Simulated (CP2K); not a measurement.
**GFN0-xTB run of AlBH2F2 (SMILES F[B](F)[AlH2])**

What is the energy change on altering one bond length of AlBH2F2 at GFN0-xTB? 

Program for the calculation: CP2K 2026.2.

4 further runs of the same task are left out: 4 set aside as unsound or not needed.

## (1) The structure to begin with

The species is AlBH2F2 (6 atoms), meant as a singlet with charge 0. As SMILES, `F[B](F)[AlH2]`. Geometry: a GFN2-xTB relaxation, a rough one for these elements and not checked as a minimum.

Bond lengths: F1–B2 1.326 Å, B2–F3 1.326 Å, B2–Al4 2.142 Å, Al4–H5 1.556 Å, Al4–H6 1.557 Å. Angles: F1–B2–F3 110.9°, F1–B2–Al4 124.7°, F3–B2–Al4 124.4°, B2–Al4–H5 120.2°, B2–Al4–H6 120.1°, H5–Al4–H6 119.7°.

## (2) The energy at GFN0-xTB

molecule.pdb reads:

```
HETATM    1 F    MOL A   1       1.400  -1.613   0.037  1.00  0.00           F
HETATM    2 B    MOL A   1       0.264  -0.995   0.330  1.00  0.00           B
HETATM    3 F    MOL A   1      -0.512  -1.764   1.082  1.00  0.00           F
HETATM    4 Al   MOL A   1      -0.256   0.977  -0.324  1.00  0.00          AL
HETATM    5 H    MOL A   1       0.718   1.784  -1.230  1.00  0.00           H
HETATM    6 H    MOL A   1      -1.613   1.609   0.104  1.00  0.00           H
END
```

mol.inp reads:

```
&GLOBAL
   PROJECT mol
   RUN_TYPE ENERGY
   PRINT_LEVEL MEDIUM
&END GLOBAL
&FORCE_EVAL
   METHOD Quickstep
   &DFT
      CHARGE 0
      MULTIPLICITY 1
      &QS
         METHOD XTB
         EPS_DEFAULT 1.0E-10
         &XTB
            GFN_TYPE 0
            CHECK_ATOMIC_CHARGES F
         &END XTB
      &END QS
      &POISSON
         PERIODIC NONE
         POISSON_SOLVER ANALYTIC
      &END POISSON
      &SCF
         SCF_GUESS ATOMIC
         EPS_SCF 1.0E-06
         MAX_SCF 150
         ADDED_MOS 4
         &DIAGONALIZATION
            ALGORITHM STANDARD
         &END DIAGONALIZATION
         &MIXING
            METHOD DIRECT_P_MIXING
            ALPHA 0.4
         &END MIXING
         &SMEAR ON
            METHOD FERMI_DIRAC
            ELECTRONIC_TEMPERATURE [K] 300
         &END SMEAR
      &END SCF
      &PRINT
         &MOMENTS
            PERIODIC F
            REFERENCE COM
            MAX_MOMENT 1
         &END MOMENTS
         &MO ON
            ENERGIES T
            OCCUPATION_NUMBERS T
            NDIGITS 6
            &EACH
               QS_SCF 0
            &END EACH
            ADD_LAST NUMERIC
         &END MO
         &HIRSHFELD OFF
         &END HIRSHFELD
      &END PRINT
   &END DFT
   # structure
   &SUBSYS
      # box in angstrom
      &CELL
         ABC [angstrom] 11 11.5 10.3
         PERIODIC NONE
      &END CELL
      &TOPOLOGY
         COORD_FILE_NAME molecule.pdb
         COORD_FILE_FORMAT PDB
         CONN_FILE_FORMAT OFF
         &CENTER_COORDINATES
         &END CENTER_COORDINATES
      &END TOPOLOGY
   &END SUBSYS
&END FORCE_EVAL
```

On the command line:

```sh
$ OMP_NUM_THREADS=1 cp2k.psmp -i mol.inp > mol.out 2>&1
```

Output:

```text
CP2K| version string:                                       CP2K version 2026.2
[...]
 GLOBAL| Method name                                                        CP2K
[...]
 GLOBAL| Run type                                                         ENERGY
[...]
                             - Atoms:                                          6
[...]
                             - Spherical basis functions:                     25
[...]
 Number of electrons:                                                         22
[...]
  Fermi energy:                                                -0.30465392117565
[...]
 TB_DIPOLE| Moment [Debye]          0.08437110      -0.25241397       0.08512572
 TB_DIPOLE| Derivative [a.u.]       0.00000000       0.00000000       0.00000000
[...]
 ENERGY| Total FORCE_EVAL ( QS ) energy [hartree]            -11.589678299900450
[...]
```

It took 0.4 s on 1 thread of Arm Neoverse N1, shared host; peak memory 0.14 GiB.

## (3) The distorted shape, same level

molecule.pdb reads:

```
HETATM    1 F    MOL A   1       1.671  -1.343  -0.226  1.00  0.00           F
HETATM    2 B    MOL A   1       0.535  -0.725   0.067  1.00  0.00           B
HETATM    3 F    MOL A   1      -0.512  -1.764   1.082  1.00  0.00           F
HETATM    4 Al   MOL A   1       0.015   1.246  -0.587  1.00  0.00          AL
HETATM    5 H    MOL A   1       0.990   2.054  -1.493  1.00  0.00           H
HETATM    6 H    MOL A   1      -1.341   1.879  -0.159  1.00  0.00           H
END
```

calc.inp reads:

```
&GLOBAL
   PROJECT calc
   RUN_TYPE ENERGY
   PRINT_LEVEL MEDIUM
&END GLOBAL

&FORCE_EVAL
   METHOD Quickstep
   &DFT
      CHARGE 0
      MULTIPLICITY 1
      &QS
         METHOD XTB
         EPS_DEFAULT 1.0E-10
         &XTB
            GFN_TYPE 0
            CHECK_ATOMIC_CHARGES F
         &END XTB
      &END QS
      ! cluster boundary conditions
      &POISSON
         PERIODIC NONE
         POISSON_SOLVER ANALYTIC
      &END POISSON
      ! self-consistent field
      &SCF
         SCF_GUESS ATOMIC
         EPS_SCF 1.0E-06
         MAX_SCF 150
         ADDED_MOS 4
         &DIAGONALIZATION
            ALGORITHM STANDARD
         &END DIAGONALIZATION
         &MIXING
            METHOD DIRECT_P_MIXING
            ALPHA 0.4
         &END MIXING
         &SMEAR ON
            METHOD FERMI_DIRAC
            ELECTRONIC_TEMPERATURE [K] 300
         &END SMEAR
      &END SCF
      &PRINT
         &MOMENTS
            PERIODIC F
            REFERENCE COM
            MAX_MOMENT 1
         &END MOMENTS
         &MO ON
            ENERGIES T
            OCCUPATION_NUMBERS T
            NDIGITS 6
            &EACH
               QS_SCF 0
            &END EACH
            ADD_LAST NUMERIC
         &END MO
         &HIRSHFELD OFF
         &END HIRSHFELD
      &END PRINT
   &END DFT
   &SUBSYS
      &CELL
         ABC [angstrom] 11 11.8 10.6
         PERIODIC NONE
      &END CELL
      &TOPOLOGY
         COORD_FILE_NAME molecule.pdb
         COORD_FILE_FORMAT PDB
         CONN_FILE_FORMAT OFF
         &CENTER_COORDINATES
         &END CENTER_COORDINATES
      &END TOPOLOGY
   &END SUBSYS
&END FORCE_EVAL
```

On the command line:

```sh
$ OMP_NUM_THREADS=1 cp2k.psmp -i calc.inp -o calc.out
```

Output:

```text
CP2K| version string:                                       CP2K version 2026.2
[...]
 GLOBAL| Method name                                                        CP2K
[...]
 GLOBAL| Run type                                                         ENERGY
[...]
                             - Atoms:                                          6
[...]
                             - Spherical basis functions:                     25
[...]
 Number of electrons:                                                         22
[...]
  Fermi energy:                                                -0.31829510458852
[...]
 TB_DIPOLE| Moment [Debye]          2.77389746       3.03305774      -2.81515125
 TB_DIPOLE| Derivative [a.u.]       0.00000000       0.00000000       0.00000000
[...]
 ENERGY| Total FORCE_EVAL ( QS ) energy [hartree]            -11.550076920533847
[...]
```

It took 0.4 s on 1 thread of Arm Neoverse N1, shared host; peak memory 0.14 GiB.

## (4) Outcome

At GFN0-xTB:

```
                                                         quantity         value
                                        first shape: total energy  -11.58968 Eh
           first shape: dipole moment (from atomic charges alone)        0.28 D
                                         first shape: HOMO energy     -10.56 eV
                                         first shape: LUMO energy      -7.39 eV
                                       first shape: HOMO–LUMO gap       3.17 eV
                                   first shape: dispersion energy  -2.36 kJ/mol
                                    distorted shape: total energy  -11.55008 Eh
       distorted shape: dipole moment (from atomic charges alone)        4.98 D
                                     distorted shape: HOMO energy     -10.99 eV
                                     distorted shape: LUMO energy      -7.77 eV
                                   distorted shape: HOMO–LUMO gap       3.23 eV
                               distorted shape: dispersion energy  -2.31 kJ/mol
energy change with the B2–F3 bond stretched from 1.326 to 1.791 Å      1.078 eV
```

In words: With the B2–F3 bond stretched from 1.326 to 1.791 Å the energy rises by 1.08 eV (104 kJ/mol). The first shape isn't relaxed at this level, so the change isn't measured from a minimum. The dipole (first shape) comes from point charges on the atoms alone, without atomic dipoles, so it is partial. The dipole (distorted shape) comes from point charges on the atoms alone, without atomic dipoles, so it is partial.
